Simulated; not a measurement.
# Bi11PbBr36: the cost of one run

Program: an electronic-structure code. Level of theory: DFT, PBE, plane-wave PAW, default files, scalar-relativistic, as far as a step names no other. These are calculated values, not measurements.

### 1 The system as given

It takes space group C2 (No. 5, monoclinic). The conventional cell has a = 21.747 Å, b = 12.528 Å, c = 13.698 Å, α = 90.00°, β = 110.68°, γ = 90.00°. Pb (site symmetry 2) has 6 Br at 2.79 to 2.84 Å as nearest neighbours. Bi (site symmetry 2) has 6 Br at 2.79 to 2.84 Å as nearest neighbours. Bi (site symmetry 1) is surrounded by 6 Br at 2.79 to 2.84 Å. Only part of the 26 independent sites is listed.

As a file:

```xyz
48
Lattice="10.8735 -6.2640 0.0000 0.0000 12.5280 0.0000 -4.8374 0.0000 12.8154" Properties=species:S:1:pos:R:3 pbc="T T T"
Pb    3.6245    8.4564    0.0000
Bi    1.2058    8.4564    6.4077
Bi    7.2490    2.1924    0.0000
Bi    4.8303    2.1924    6.4077
Bi    0.0000    2.1924    0.0000
Bi   -2.4187    2.1924    6.4077
Bi    3.6245    4.0716    0.0000
Bi    1.2058    4.0716    6.4077
Bi    7.2490   -2.1924    0.0000
Bi    4.8303   -2.1924    6.4077
Bi    0.0000   10.3356    0.0000
Bi   -2.4187   10.3356    6.4077
Br    1.1352    0.0000    1.2944
Br   -1.2835    0.0000    7.7021
Br    4.7597    6.2640    1.2944
Br    2.3410    6.2640    7.7021
Br    8.3842    0.0000    1.2944
Br    5.9655    0.0000    7.7021
Br    3.6951    0.0000    5.1133
Br    1.2764    0.0000   11.5210
Br    7.3196    6.2640    5.1133
Br    4.9009    6.2640   11.5210
Br    0.0706    6.2640    5.1133
Br   -2.3481    6.2640   11.5210
Br    5.0229    2.2676    1.6916
Br    2.6042    2.2676    8.0993
Br    8.6474   -3.9964    1.6916
Br    6.2287   -3.9964    8.0993
Br    1.3984    8.5316    1.6916
Br   -1.0203    8.5316    8.0993
Br   -0.1926    2.2676    4.7161
Br   -2.6113    2.2676   11.1238
Br    3.4319    8.5316    4.7161
Br    1.0132    8.5316   11.1238
Br    7.0564    2.2676    4.7161
Br    4.6377    2.2676   11.1238
Br   -0.1926   10.2604    4.7161
Br   -2.6113   10.2604   11.1238
Br    3.4319    3.9964    4.7161
Br    1.0132    3.9964   11.1238
Br    7.0564   -2.2676    4.7161
Br    4.6377   -2.2676   11.1238
Br    5.0229   -2.2676    1.6916
Br    2.6042   -2.2676    8.0993
Br    8.6474    3.9964    1.6916
Br    6.2287    3.9964    8.0993
Br    1.3984    3.9964    1.6916
Br   -1.0203    3.9964    8.0993
```

Atom 1 of the input is the impurity.

### 2 First run, atoms as given

input.yaml reads:

```yaml
crystal:
  lattice:
    - [10.8735, -6.264, 0.0]
    - [0.0, 12.528, 0.0]
    - [-4.83742, 0.0, 12.8154]
  atoms:
    - { symbol: Pb, position: [0.3333333333, 0.8416666667, 0.0] }
    - { symbol: Bi, position: [0.3333333333, 0.8416666667, 0.5] }
    - { symbol: Bi, position: [0.6666666667, 0.5083333333, 0.0] }
    - { symbol: Bi, position: [0.6666666667, 0.5083333333, 0.5] }
    - { symbol: Bi, position: [0.0, 0.175, 0.0] }
    - { symbol: Bi, position: [0.0, 0.175, 0.5] }
    - { symbol: Bi, position: [0.3333333333, 0.4916666667, 0.0] }
    - { symbol: Bi, position: [0.3333333333, 0.4916666667, 0.5] }
    - { symbol: Bi, position: [0.6666666667, 0.1583333333, 0.0] }
    - { symbol: Bi, position: [0.6666666667, 0.1583333333, 0.5] }
    - { symbol: Bi, position: [0.0, 0.825, 0.0] }
    - { symbol: Bi, position: [0.0, 0.825, 0.5] }
    - { symbol: Br, position: [0.1493333333, 0.0746666667, 0.101] }
    - { symbol: Br, position: [0.1493333333, 0.0746666667, 0.601] }
    - { symbol: Br, position: [0.4826666667, 0.7413333333, 0.101] }
    - { symbol: Br, position: [0.4826666667, 0.7413333333, 0.601] }
    - { symbol: Br, position: [0.816, 0.408, 0.101] }
    - { symbol: Br, position: [0.816, 0.408, 0.601] }
    - { symbol: Br, position: [0.5173333333, 0.2586666667, 0.399] }
    - { symbol: Br, position: [0.5173333333, 0.2586666667, 0.899] }
    - { symbol: Br, position: [0.8506666667, 0.9253333333, 0.399] }
    - { symbol: Br, position: [0.8506666667, 0.9253333333, 0.899] }
    - { symbol: Br, position: [0.184, 0.592, 0.399] }
    - { symbol: Br, position: [0.184, 0.592, 0.899] }
    - { symbol: Br, position: [0.5206666667, 0.4413333333, 0.132] }
    - { symbol: Br, position: [0.5206666667, 0.4413333333, 0.632] }
    - { symbol: Br, position: [0.854, 0.108, 0.132] }
    - { symbol: Br, position: [0.854, 0.108, 0.632] }
    - { symbol: Br, position: [0.1873333333, 0.7746666667, 0.132] }
    - { symbol: Br, position: [0.1873333333, 0.7746666667, 0.632] }
    - { symbol: Br, position: [0.146, 0.254, 0.368] }
    - { symbol: Br, position: [0.146, 0.254, 0.868] }
    - { symbol: Br, position: [0.4793333333, 0.9206666667, 0.368] }
    - { symbol: Br, position: [0.4793333333, 0.9206666667, 0.868] }
    - { symbol: Br, position: [0.8126666667, 0.5873333333, 0.368] }
    - { symbol: Br, position: [0.8126666667, 0.5873333333, 0.868] }
    - { symbol: Br, position: [0.146, 0.892, 0.368] }
    - { symbol: Br, position: [0.146, 0.892, 0.868] }
    - { symbol: Br, position: [0.4793333333, 0.5586666667, 0.368] }
    - { symbol: Br, position: [0.4793333333, 0.5586666667, 0.868] }
    - { symbol: Br, position: [0.8126666667, 0.2253333333, 0.368] }
    - { symbol: Br, position: [0.8126666667, 0.2253333333, 0.868] }
    - { symbol: Br, position: [0.5206666667, 0.0793333333, 0.132] }
    - { symbol: Br, position: [0.5206666667, 0.0793333333, 0.632] }
    - { symbol: Br, position: [0.854, 0.746, 0.132] }
    - { symbol: Br, position: [0.854, 0.746, 0.632] }
    - { symbol: Br, position: [0.1873333333, 0.4126666667, 0.132] }
    - { symbol: Br, position: [0.1873333333, 0.4126666667, 0.632] }
total_charge: -1
kpoints:
  mp_grid: { grid: [2, 2, 2] }
scf:
  occupations: { method: fermi_dirac, width: 0.01 }
hamiltonian:
  xc: pbe
  pseudopotentials: { kind: paw }
output:
  forces: true
  stress: true
  populations: true
  efg:
    quadrupole_moments_barn: { Bi: -0.516, Br: 0.2579 }
    contact_densities: true
```

Run with:

```
$ dft run input.yaml --threads 4 --pin off --max-ram 8192MiB --backend cpu --events-out ev --progress --plain --runs-dir out
```

Q: Estimate wall time and peak memory on 4 threads of Arm Neoverse V1, shared host.

About 1.7 min, with a peak of 5.7 GiB.
